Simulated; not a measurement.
# WC4: a trial structure relaxed, part 3 of 3

The task: take a trial cell of WC4 to zero force and stress.

DFT PBE, scalar-relativistic, plane waves, PAW. The steps go on from the part before.

## 4. Full relaxation

The end of the coarse run is made exact in the group found at a tolerance of 0.06 Å and reduced to its primitive cell.

input.yaml

```yaml
crystal:
  lattice:
    - [2.5435451434, 0.0, 0.0]
    - [-1.2717725717, 2.2027747098, 0.0]
    - [0.0, 0.0, 11.3224840914]
  atoms:
    - { symbol: W, position: [0.0, 0.0, 0.5] }
    - { symbol: C, position: [0.3333333333, 0.6666666667, 0.0] }
    - { symbol: C, position: [0.6666666667, 0.3333333333, 0.0] }
    - { symbol: C, position: [0.0, 0.0, 0.3131702746] }
    - { symbol: C, position: [0.0, 0.0, 0.6868297254] }
basis:
  ecutwfc: 420
kpoints:
  mp_grid: { grid: [18, 18, 4] }
hamiltonian:
  xc: pbe
scf:
  occupations: { method: gaussian, width: 0.1 }
output:
  forces: true
  stress: true
  eigenvalues: true
  write_density: true
  write_potential: true
  elf: true
  volumetric_format: npy
relax:
  adjacent_minimum: "off"
  f_tol: 0.01
  max_steps: 80
  cell: { stress_tol: 0.05 }
```

On the command line:

```
> dft run input.yaml --threads 1 --pin off --max-ram 2560MiB --backend cpu --events-out ev --progress --plain --runs-dir out
```

The log of the run:

```text
Warning: RAYON_NUM_THREADS=1 ignored (pool sized by the plan → 1); use --threads N
Engine: dft, aarch64-unknown-linux-gnu
Pseudopotentials: kind: paw
Pseudopotential: W, paw, valence charge 14, recommended cutoff 420 eV (normal), W.paw
Pseudopotential: C, paw, valence charge 4, recommended cutoff 420 eV (normal), C.paw
Functional definition: PBE
  parameter kappa = 0.804
  parameter beta = 0.06672455060314922
  exchange = pbe_x(kappa = kappa, mu = beta*pi^2/3)
  correlation = pbe_c(beta = beta)
Crystal: 5 atoms, lattice volume = 63.438 Å³
Basis set: ecut = 420 eV, 1255 PW (Γ), exchange–correlation on 36×36×160 points (8 copies of the dense FFT grid, shifted against one another)
Bands: 20, of which v1, the nominal top of the filled ones, is band 15 counted from 1 (14 counted from 0)
Symmetry: 24 space group operations
Space group: P6/mmm (ITA 191), of the structure as read, at distance tolerance 4.0e-5 Å
k-points: 111 of 1296
Non-local potential: W, projectors of the file, l = 0: 3, l = 1: 2, l = 2: 2, l = 3: 1
Non-local potential: C, projectors of the file, l = 0: 2, l = 1: 2, l = 2: 1
PAW form: soft (Blöchl's): semilocal exchange-correlation on the pseudo side does not see the compensation charge
PAW one-centre angular grid: W, 590 points (default); XC on 64 Gauss nodes
PAW one-centre angular grid: C, 110 points (default); XC on 64 Gauss nodes
Initial density: superposition of atomic densities (neutral atoms: chi_scale 0, normalization atom), corrected by the library's trained network
Initial wavefunctions: pseudopotential atomic-orbital guess
Functional: x = pbe(κ = 0.804, μ = 0.2195149727645171), c = pbe(β = 0.06672455060314922)
SCF iter   1: F=—  HF=-11377.621166 eV  |F-HF|=—  |Δ(HF+E_count)|=         —  Δρ=2.45e-2  dr2=1.17e0  ethr=1.77e-3  ⟨swp⟩=5.5  Hψ=11034  notcnv=0
preconditioner: auto → LDOS  [metal: Δε(μ)=0.018 eV  Ē_g=8.172 eV  σ=0.100 eV  W_gap=0.10  n_scr=8 (ndim 8)  ℏωp=21.9 eV  f_vac=0.082  D(μ)=2.15/eV (n_scr^D=8)  β→1.0]
SCF iter   2: F=—  HF=-11377.510487 eV  |F-HF|=—  |Δ(HF+E_count)|=   1.11e-1  Δρ=1.23e-2  dr2=5.01e-1  ethr=1.77e-3  ⟨swp⟩=2.9  Hψ=4975  notcnv=0  defer=75
SCF iter   3: F=—  HF=-11377.459928 eV  |F-HF|=—  |Δ(HF+E_count)|=   5.06e-2  Δρ=1.54e-3  dr2=6.51e-3  ethr=1.67e-3  ⟨swp⟩=1.2  Hψ=3226  notcnv=0  defer=60
SCF iter   4: F=—  HF=-11377.460355 eV  |F-HF|=—  |Δ(HF+E_count)|=   4.27e-4  Δρ=6.22e-4  dr2=1.10e-3  ethr=2.17e-5  ⟨swp⟩=1.2  Hψ=2528  notcnv=0  defer=60
SCF iter   5: F=—  HF=-11377.460301 eV  |F-HF|=—  |Δ(HF+E_count)|=   5.38e-5  Δρ=2.09e-4  dr2=7.50e-5  ethr=3.66e-6  ⟨swp⟩=1.5  Hψ=2284  notcnv=0  defer=60
SCF iter   6: F=—  HF=-11377.460303 eV  |F-HF|=—  |Δ(HF+E_count)|=   2.24e-6  Δρ=9.10e-5  dr2=2.56e-5  ethr=2.50e-7  ⟨swp⟩=1.8  Hψ=2499  notcnv=0  defer=60
SCF iter   7: F=—  HF=-11377.460302 eV  |F-HF|=—  |Δ(HF+E_count)|=   1.47e-6  Δρ=2.29e-5  dr2=7.92e-7  ethr=8.52e-8  ⟨swp⟩=1.0  Hψ=2156  notcnv=0  defer=60
SCF iter   8: F=-11377.460302 eV  HF=-11377.460302 eV  |F-HF|=5.84e-8  |Δ(HF+E_count)|=   6.64e-8  Δρ=5.22e-6  dr2=7.19e-8  ethr=3.33e-10  ⟨swp⟩=13.6  Hψ=17516  notcnv=0
SCF 1 converged in 8 iterations: F = -11377.460302 eV  dr2 = 7.19e-8
relax step   1: F+E_penalty+E_count = -11377.46030184 eV  Δ(F+E_penalty+E_count) = +0.000e0 eV  max|allowed force component| = 2.825e-1 eV/Å  Δτ_max = 0.0000 Å  P = +1.126 GPa  Ω = 63.438 Å³  (8 SCF iters, dr2 threshold 1.00e-7 eV, accepted)
Crystal: 5 atoms, lattice volume = 64.430 Å³
Basis set: ecut = 420 eV, 1281 PW (Γ), exchange–correlation on 36×36×160 points (8 copies of the dense FFT grid, shifted against one another)
Initial density: handed on by an earlier stage of this run
Initial wavefunctions: those handed on with the density
iter 1 solved again at ethr=4.52e-5 eV; its pass at ethr=3.10e-3 eV (dr2=1.36e-2 eV) is discarded
SCF iter   1: F=—  HF=-11377.472906 eV  |F-HF|=—  |Δ(HF+E_count)|=         —  Δρ=3.24e-3  dr2=1.29e-2  ethr=4.52e-5  ⟨swp⟩=1.3  Hψ=14236  notcnv=0
preconditioner: auto → LDOS  [metal: Δε(μ)=0.016 eV  Ē_g=7.961 eV  σ=0.100 eV  W_gap=0.09  n_scr=8 (ndim 8)  ℏωp=21.7 eV  f_vac=0.101  D(μ)=2.94/eV (n_scr^D=16)  β→1.0]
SCF iter   2: F=—  HF=-11377.471127 eV  |F-HF|=—  |Δ(HF+E_count)|=   1.78e-3  Δρ=1.36e-3  dr2=8.71e-4  ethr=4.31e-5  ⟨swp⟩=2.0  Hψ=2703  notcnv=0
SCF iter   3: F=—  HF=-11377.471014 eV  |F-HF|=—  |Δ(HF+E_count)|=   1.13e-4  Δρ=3.19e-4  dr2=1.31e-4  ethr=2.90e-6  ⟨swp⟩=2.0  Hψ=3370  notcnv=0
SCF iter   4: F=—  HF=-11377.471007 eV  |F-HF|=—  |Δ(HF+E_count)|=   6.53e-6  Δρ=8.39e-5  dr2=1.27e-5  ethr=4.36e-7  ⟨swp⟩=2.0  Hψ=2648  notcnv=0
SCF iter   5: F=-11377.471008 eV  HF=-11377.471008 eV  |F-HF|=1.98e-8  |Δ(HF+E_count)|=   3.91e-7  Δρ=1.77e-5  dr2=2.23e-7  ethr=1.67e-9  ⟨swp⟩=9.9  Hψ=18260  notcnv=0
SCF 2 converged in 5 iterations: F = -11377.471008 eV  dr2 = 2.23e-7
relax step   2: F+E_penalty+E_count = -11377.47100763 eV  Δ(F+E_penalty+E_count) = -1.071e-2 eV  max|allowed force component| = 1.249e-1 eV/Å  Δτ_max = 0.0118 Å  P = -0.270 GPa  Ω = 64.430 Å³  energy of the carried Pulay correction = -1.935e-3 eV  (5 SCF iters, dr2 threshold 5.00e-7 eV, accepted)
Crystal: 5 atoms, lattice volume = 65.233 Å³
Basis set: ecut = 420 eV, 1293 PW (Γ), exchange–correlation on 36×36×160 points (8 copies of the dense FFT grid, shifted against one another)
iter 1 solved again at ethr=2.46e-5 eV; its pass at ethr=3.10e-3 eV (dr2=7.39e-3 eV) is discarded
SCF iter   1: F=—  HF=-11377.475834 eV  |F-HF|=—  |Δ(HF+E_count)|=         —  Δρ=4.53e-3  dr2=7.46e-3  ethr=2.46e-5  ⟨swp⟩=1.4  Hψ=15648  notcnv=0
preconditioner: auto → LDOS  [metal: Δε(μ)=0.014 eV  Ē_g=8.014 eV  σ=0.100 eV  W_gap=0.08  n_scr=8 (ndim 8)  ℏωp=21.6 eV  f_vac=0.120  D(μ)=3.03/eV (n_scr^D=16)  β→1.0]
SCF iter   2: F=—  HF=-11377.474441 eV  |F-HF|=—  |Δ(HF+E_count)|=   1.39e-3  Δρ=1.69e-3  dr2=1.82e-3  ethr=2.46e-5  ⟨swp⟩=2.0  Hψ=3244  notcnv=0
SCF iter   3: F=—  HF=-11377.474125 eV  |F-HF|=—  |Δ(HF+E_count)|=   3.16e-4  Δρ=3.53e-4  dr2=7.43e-5  ethr=6.08e-6  ⟨swp⟩=2.0  Hψ=3185  notcnv=0
SCF iter   4: F=—  HF=-11377.474142 eV  |F-HF|=—  |Δ(HF+E_count)|=   1.68e-5  Δρ=8.46e-5  dr2=3.51e-6  ethr=2.48e-7  ⟨swp⟩=2.0  Hψ=3234  notcnv=0
SCF iter   5: F=-11377.474144 eV  HF=-11377.474144 eV  |F-HF|=3.75e-8  |Δ(HF+E_count)|=   1.96e-6  Δρ=2.02e-5  dr2=3.16e-7  ethr=1.67e-9  ⟨swp⟩=12.5  Hψ=18791  notcnv=0
SCF 3 converged in 5 iterations: F = -11377.474144 eV  dr2 = 3.16e-7
relax step   3: F+E_penalty+E_count = -11377.47414369 eV  Δ(F+E_penalty+E_count) = -3.136e-3 eV  max|allowed force component| = 7.098e-2 eV/Å  Δτ_max = 0.0173 Å  P = -0.225 GPa  Ω = 65.233 Å³  energy of the carried Pulay correction = -3.482e-3 eV  (5 SCF iters, dr2 threshold 5.00e-7 eV, accepted)
[... from here on, the SCF cycles and remarks between the steps are left out ...]
relax step   4: F+E_penalty+E_count = -11377.47513439 eV  Δ(F+E_penalty+E_count) = -9.907e-4 eV  max|allowed force component| = 2.358e-3 eV/Å  Δτ_max = 0.0010 Å  P = +0.026 GPa  Ω = 65.087 Å³  energy of the carried Pulay correction = -3.202e-3 eV  (4 SCF iters, dr2 threshold 5.00e-7 eV, accepted)
relax step   5: F+E_penalty+E_count = -11377.47513872 eV  Δ(F+E_penalty+E_count) = -4.336e-6 eV  max|allowed force component| = 2.000e-5 eV/Å  Δτ_max = 0.0002 Å  P = -0.007 GPa  Ω = 65.087 Å³  energy of the carried Pulay correction = -3.201e-3 eV  (5 SCF iters, dr2 threshold 7.22e-9 eV, accepted)
relax step   6: F+E_penalty+E_count = -11377.48035643 eV  Δ(F+E_penalty+E_count) = -5.218e-3 eV  max|allowed force component| = 9.789e-4 eV/Å  Δτ_max = 0.0000 Å  P = +0.086 GPa  Ω = 65.087 Å³  stress off target by 2.59e-1 GPa  SCF on the basis re-selected at this cell (its energy is not comparable with the rows above)  (6 SCF iters)
relax step   7: F+E_penalty+E_count = -11377.48019907 eV  Δ(F+E_penalty+E_count) = +1.574e-4 eV  max|allowed force component| = 6.396e-3 eV/Å  Δτ_max = 0.0077 Å  P = +0.147 GPa  Ω = 65.320 Å³  energy of the carried Pulay correction = -5.339e-4 eV  (4 SCF iters, dr2 threshold 1.68e-7 eV, accepted)
relax step   8: F+E_penalty+E_count = -11377.47916241 eV  Δ(F+E_penalty+E_count) = +1.037e-3 eV  max|allowed force component| = 1.739e-3 eV/Å  Δτ_max = 0.0211 Å  P = +0.085 GPa  Ω = 65.999 Å³  energy of the carried Pulay correction = -2.067e-3 eV  (6 SCF iters, dr2 threshold 6.04e-8 eV, accepted)
relax step   9: F+E_penalty+E_count = -11377.47886794 eV  Δ(F+E_penalty+E_count) = +2.945e-4 eV  max|allowed force component| = 2.430e-4 eV/Å  Δτ_max = 0.0039 Å  P = +0.005 GPa  Ω = 66.145 Å³  energy of the carried Pulay correction = -2.392e-3 eV  (5 SCF iters, dr2 threshold 3.50e-8 eV, accepted)
relax step  10: F+E_penalty+E_count = -11377.48149363 eV  Δ(F+E_penalty+E_count) = -2.626e-3 eV  max|allowed force component| = 8.207e-4 eV/Å  Δτ_max = 0.0000 Å  P = +0.026 GPa  Ω = 66.145 Å³  stress off target by 7.58e-2 GPa  SCF on the basis re-selected at this cell (its energy is not comparable with the rows above)  (5 SCF iters)
relax step  11: F+E_penalty+E_count = -11377.48083504 eV  Δ(F+E_penalty+E_count) = +6.586e-4 eV  max|allowed force component| = 3.586e-3 eV/Å  Δτ_max = 0.0110 Å  P = +0.019 GPa  Ω = 66.497 Å³  energy of the carried Pulay correction = -7.661e-4 eV  (6 SCF iters, dr2 threshold 1.43e-8 eV, accepted)
relax step  12: F+E_penalty+E_count = -11377.48062772 eV  Δ(F+E_penalty+E_count) = +2.073e-4 eV  max|allowed force component| = 3.601e-3 eV/Å  Δτ_max = 0.0022 Å  P = -0.030 GPa  Ω = 66.593 Å³  energy of the carried Pulay correction = -9.781e-4 eV  (5 SCF iters, dr2 threshold 7.22e-9 eV, accepted)
Basis set: ecut = 420 eV, 1307 PW (Γ), exchange–correlation on 36×36×162 points (8 copies of the dense FFT grid, shifted against one another)
iter 1 solved again at ethr=2.54e-7 eV; its pass at ethr=3.10e-3 eV (dr2=7.63e-5 eV) is discarded
SCF iter   1: F=—  HF=-11377.481558 eV  |F-HF|=—  |Δ(HF+E_count)|=         —  Δρ=5.29e-5  dr2=3.03e-7  ethr=2.54e-7  ⟨swp⟩=3.4  Hψ=17189  notcnv=0
preconditioner: auto → LDOS  [metal: Δε(μ)=0.015 eV  Ē_g=8.014 eV  σ=0.100 eV  W_gap=0.09  n_scr=8 (ndim 8)  ℏωp=21.3 eV  f_vac=0.139  D(μ)=2.89/eV (n_scr^D=10)  β→1.0]
SCF iter   2: F=—  HF=-11377.481637 eV  |F-HF|=—  |Δ(HF+E_count)|=   7.91e-5  Δρ=4.71e-6  dr2=2.18e-8  ethr=1.01e-9  ⟨swp⟩=3.0  Hψ=4560  notcnv=0
SCF iter   3: F=—  HF=-11377.481637 eV  |F-HF|=—  |Δ(HF+E_count)|=   1.22e-9  Δρ=1.00e-6  dr2=1.05e-9  ethr=7.27e-11  ⟨swp⟩=2.6  Hψ=3426  notcnv=0
SCF iter   4: F=-11377.481637 eV  HF=-11377.481637 eV  |F-HF|=1.64e-11  |Δ(HF+E_count)|=  4.87e-10  Δρ=2.58e-7  dr2=4.22e-11  ethr=1.00e-12  ⟨swp⟩=6.8  Hψ=13255  notcnv=0
SCF 13 converged in 4 iterations: F = -11377.481637 eV  dr2 = 4.22e-11
relax step  13: F+E_penalty+E_count = -11377.48163672 eV  Δ(F+E_penalty+E_count) = -1.009e-3 eV  max|allowed force component| = 3.802e-3 eV/Å  Δτ_max = 0.0000 Å  P = -0.025 GPa  Ω = 66.593 Å³  stress off target by 2.99e-2 GPa  SCF on the basis re-selected at this cell (its energy is not comparable with the rows above)  (4 SCF iters)
basis re-selected at this cell: Δ(F+E_penalty+E_count) = -1.009e-3 eV, ΔP = +0.004 GPa vs the last step (what re-selecting the basis moved, of the pressure what is left beyond the Pulay correction that the steps carried, after the strain that the cell walked since its last selection, with what the two solves' SCF thresholds leave and, on support functions, any second-order correction that the steps lacked; it is no measure of the basis error at this ecutwfc). The dense FFT grid was sized anew with the basis: this SCF ran on 18×18×81 points, the steps before it on 18×18×80, so part of this shift can come from that change (see relax.cell in the input reference). This SCF's stress stands 2.99e-2 GPa from its target on what of the cell is left free (relax.cell.stress_tol is 5.00e-2 GPa) and its largest allowed force component is 3.80e-3 eV/Å (relax.f_tol is 1.00e-2 eV/Å): within both
SCF converged after 4 iterations
Free energy (F): -11377.481637 eV
Harris-Foulkes:  -11377.481637 eV  (|F-HF|=1.64e-11)
Internal energy: -11377.467167 eV  (E = F + TS)
E sigma→0 (E₀):  -11377.474402 eV
Entropy (-TS):   -0.014470 eV (-2.894 meV/atom)
Fermi energy:    7.237074 eV
--- Per-component energies (eV) ---
  E_band       = -285.971190
  E_kinetic    = 780.871869
  E_local      = -3678.718867  (includes V_loc(G=0)·N_el)
  E_nonlocal   = 113.695539
  E_hartree    = 1555.700457
  E_xc         = -450.989477
  E_vxc        = -465.928409  (∫ρ·V_xc dr)
  E_paw        = -8956.256964  (= ΣΔE_a)
  E_vpaw       = -147.292035  (= ΣTr[D̂ρ^β])
  E_aug_tail   = -0.000047  (compensation charges beyond the density's cutoff)
  E_ewald      = -741.769676
  E_smearing   = -0.014470  (= −TS)
  E_closure    = -0.000000  (closes the sum)
  Σ components = -11377.481637   (vs F -11377.481637, Δ=0.00e0)
--- Forces (eV/Å), atoms counted from 1 ---
  atom   1  W      0.00000000     0.00000000     0.00000000
  atom   2  C      0.00000000    -0.00000000     0.00000000
  atom   3  C     -0.00000000     0.00000000     0.00000000
  atom   4  C      0.00000000     0.00000000     0.00380234
  atom   5  C      0.00000000     0.00000000    -0.00380234
  max |Σ_I F_I| component: 7.40e-17 eV/Å
--- Stress (GPa, compression-positive) ---
       -0.029872      -0.000000       0.000000
        0.000000      -0.029872       0.000000
        0.000000       0.000000      -0.015536
  P = ⅓ Tr σ = -0.0251 GPa (-0.251 kbar)
--- Band table (eV; the first three rows and the last of 111) ---
  k-point 0: bands = ["-66.5635", "-30.9778", "-29.6436", "-29.6436", "-10.8219", "-5.3248", "-4.2922", "-0.0591", "1.0487", "3.3431", "4.9498", "4.9498", "5.1376", "6.6178", "6.6178", "10.5303", "10.5303", "12.0427", "12.0427", "12.8955"]
  k-point 1: bands = ["-66.5635", "-30.9778", "-29.6436", "-29.6436", "-10.8219", "-5.3253", "-4.2913", "-0.0616", "1.0444", "3.3751", "4.9495", "4.9495", "5.0989", "6.6178", "6.6178", "10.5303", "10.5303", "12.0423", "12.0423", "13.1302"]
  k-point 2: bands = ["-66.5635", "-30.9778", "-29.6436", "-29.6436", "-10.8219", "-5.3257", "-4.2903", "-0.0642", "1.0400", "3.4081", "4.9492", "4.9492", "5.0596", "6.6177", "6.6177", "10.5299", "10.5299", "12.0419", "12.0419", "13.5129"]
  k-point 110: bands = ["-66.2113", "-31.4640", "-31.4640", "-30.4956", "-4.3209", "-4.3209", "-1.9409", "-0.4320", "0.7899", "3.5318", "3.5318", "4.8020", "4.8020", "6.5900", "7.0370", "7.0370", "8.1164", "8.1164", "8.3036", "8.3036"]
--- Relaxed structure (10 steps of the walk, 10 accepted, 3 SCFs on fresh bases) ---
  F+E_penalty+E_count = -11377.48163672 eV   max|allowed force component| = 3.802e-3 eV/Å   (the final SCF, on the basis selected at the relaxed cell)
  cell:  # Å, volume = 66.5926 Å³
    - [2.5341058176364832, 1.04838527367238e-32, 0.0]
    - [-1.2670529088182416, 2.1946000139511304, 0.0]
    - [0.0, 0.0, 11.9741873597243]
  atoms:
    - { symbol: W, position: [3.2102033747717705e-32, 1.4129010907212265e-32, 0.49999999999999994] }
    - { symbol: C, position: [0.33333333333333326, 0.6666666666666667, 9.575656399544081e-20] }
    - { symbol: C, position: [0.6666666666666667, 0.33333333333333337, 9.575656399544081e-20] }
    - { symbol: C, position: [-2.8916970190709797e-32, -2.189297234632395e-32, 0.31986920351117976] }
    - { symbol: C, position: [-5.737376780976449e-32, -6.992228335103891e-32, 0.6801307964888205] }
```

It took 90 s on 1 thread of Arm Neoverse V2, shared host; peak memory 0.42 GiB.

Step by step:

| step | energy from step 1 (eV/cell) | largest force component (eV/Å) | pressure (GPa) | volume (Å³) |
| --- | --- | --- | --- | --- |
| 1 | 0.0000 | 0.2825 | 1.13 | 63.44 |
| 2 | -0.0107 | 0.1249 | -0.27 | 64.43 |
| 3 | -0.0138 | 0.0710 | -0.22 | 65.23 |
| 4 | -0.0148 | 0.0024 | 0.03 | 65.09 |
| 5 | -0.0148 | 0.0000 | -0.01 | 65.09 |
| 6 | -0.0201 | 0.0010 | 0.09 | 65.09 |
| 7 | -0.0199 | 0.0064 | 0.15 | 65.32 |
| 8 | -0.0189 | 0.0017 | 0.09 | 66.00 |
| 9 | -0.0186 | 0.0002 | 0.00 | 66.14 |
| 10 | -0.0212 | 0.0008 | 0.03 | 66.14 |
| 11 | -0.0205 | 0.0036 | 0.02 | 66.50 |
| 12 | -0.0203 | 0.0036 | -0.03 | 66.59 |
| 13 | -0.0213 | 0.0038 | -0.03 | 66.59 |

Step 1 is the start. Steps 6, 10, 13 each repeat the geometry before them on a plane-wave basis chosen anew, so the energy can jump there without any move. The walk judges its steps with a correction for the finite basis (Pulay term) that this column leaves out, so accepted steps can climb here and lower ones be refused.

|  | before | after | change |
| --- | --- | --- | --- |
| a (Å) | 2.544 | 2.534 | -0.4 % |
| b (Å) | 2.544 | 2.534 | -0.4 % |
| c (Å) | 11.322 | 11.974 | +5.8 % |
| volume (Å³/atom) | 12.69 | 13.32 | +5.0 % |
| shortest distance (Å) | 1.469 | 1.463 | -0.4 % |
| space group (0.01 Å) | P6/mmm | P6/mmm | same |

The run keeps the 24 symmetry operations of the start, so it could not have lowered the symmetry.

Density in a lattice plane of the grid's cell (edges 2.53 and 11.97 Å, at 0.000 of the third edge), which holds W and C.

Ten even steps from ' ' (0.01 e/Å³) to '@' (5.14 e/Å³):
```
      ..    
            
            
            
            
--::      ::
--::      ::
....      ..
##==..  ..==
**@@--..--@@
##==..  ..==
....      ..
--::      ::
--::      ::
            
            
            
            
      ..    
    ::--::  
```
Columns run along the first of these edges and rows up along the second, over one cell in 6 and 20 even steps from the bottom left corner. Atoms in the plane (fractional): W at (0.00, 0.50), C at (1.00, 0.32), C at (1.00, 0.68).

ELF in the same plane.

Ten even steps from '0' (0.00) to '9' (0.96):
```
016861
002320
000000
531013
995159
577277
785158
653235
762326
065356
762326
653235
785158
577277
995159
531013
000000
002320
016861
028982
```
Columns run along the first of these edges and rows up along the second, over one cell in 6 and 20 even steps from the bottom left corner. Atoms in the plane (fractional): W at (0.00, 0.50), C at (1.00, 0.32), C at (1.00, 0.68).

Both are smooth fields of the valence electrons: close to the nuclei they are not physical.

Outside the cores ELF peaks at 0.96 beside C, off the lines to its neighbours, 0.8 Å from C; 0.93 on the C–C line, 0.7 Å from C; 0.92 in the shell around C, 0.6 Å from C.

## 5. Changed: ecutrho_ratio 9

input.yaml

```yaml
crystal:
  lattice:
    - [2.5341058176, 0.0, 0.0]
    - [-1.2670529088, 2.194600014, 0.0]
    - [0.0, 0.0, 11.9741873597]
  atoms:
    - { symbol: W, position: [0.0, 0.0, 0.5] }
    - { symbol: C, position: [0.3333333333, 0.6666666667, 0.0] }
    - { symbol: C, position: [0.6666666667, 0.3333333333, 0.0] }
    - { symbol: C, position: [0.0, 0.0, 0.3198692035] }
    - { symbol: C, position: [0.0, 0.0, 0.6801307965] }
basis:
  ecutwfc: 420
  ecutrho_ratio: 9
kpoints:
  mp_grid: { grid: [18, 18, 4] }
hamiltonian:
  xc: pbe
scf:
  occupations: { method: gaussian, width: 0.1 }
output:
  forces: true
  eigenvalues: true
  stress: true
```

On the command line:

```
> dft run input.yaml --threads 1 --pin off --max-ram 2560MiB --backend cpu --events-out ev --progress --plain --runs-dir out
```

The log of the run, shortened:

```text
Warning: RAYON_NUM_THREADS=1 ignored (pool sized by the plan → 1); use --threads N
[...]
Pseudopotentials: kind: paw
Pseudopotential: W, paw, valence charge 14, recommended cutoff 420 eV (normal), W.paw
Pseudopotential: C, paw, valence charge 4, recommended cutoff 420 eV (normal), C.paw
Functional definition: PBE
[...]
Crystal: 5 atoms, lattice volume = 66.593 Å³
[...]
--- Stress (GPa, compression-positive) ---
       -0.029627       0.000000       0.000000
       -0.000000      -0.029627       0.000000
        0.000000       0.000000      -0.015560
  P = ⅓ Tr σ = -0.0249 GPa (-0.249 kbar)
--- Band table (eV; the first three rows and the last of 111) ---
  k-point 0: bands = ["-66.5635", "-30.9778", "-29.6436", "-29.6436", "-10.8219", "-5.3248", "-4.2922", "-0.0591", "1.0487", "3.3431", "4.9499", "4.9499", "5.1376", "6.6178", "6.6178", "10.5303", "10.5303", "12.0427", "12.0427", "12.8955"]
[...]
```

It took 7.4 s on 1 thread of Arm Neoverse V2, shared host; peak memory 0.47 GiB.

| run | ending | energy change | pressure (GPa) | gap (eV) | force (eV/Å) | cycles | time |
| --- | --- | --- | --- | --- | --- | --- | --- |
| step 4 | converged | 0 | 0.0 | 0.00 | 0.00 | - | 90 s |
| variant | converged | 0.0 meV/atom | 0.0 | 0.00 | 0.00 | 8 | 7.4 s |

Changing the numerical grids leaves the energy as it was (0.0 meV/atom).

## 6. Summary of results

The summary covers parts 1 to 3. Changes of volume or cell count from the first structure of part 1.

```
                              quantity                                                                        value
symmetry at the end (tolerance 0.05 Å)                                                 space group P6/mmm (No. 191)
                     conventional cell  a = 2.534 Å, b = 2.534 Å, c = 11.974 Å, α = 90.00°, β = 90.00°, γ = 120.00°
                                volume                                                                13.32 Å³/atom
              energy over the elements                                                                +2.23 eV/atom
                       gap on the mesh                                                                 none (metal)
```

What this shows: The space group P6/mmm (No. 191) is kept, and the volume per atom shrinks by 12.9 % from the first guess. With a positive formation energy it can't be a ground state. No finished test with a distortion of lower symmetry is shown, so the end may be a saddle point. Spin-orbit coupling is left out for W. Layers here are held mostly by dispersion, which this level lacks, so their spacing and the stiffness across them are unreliable there.
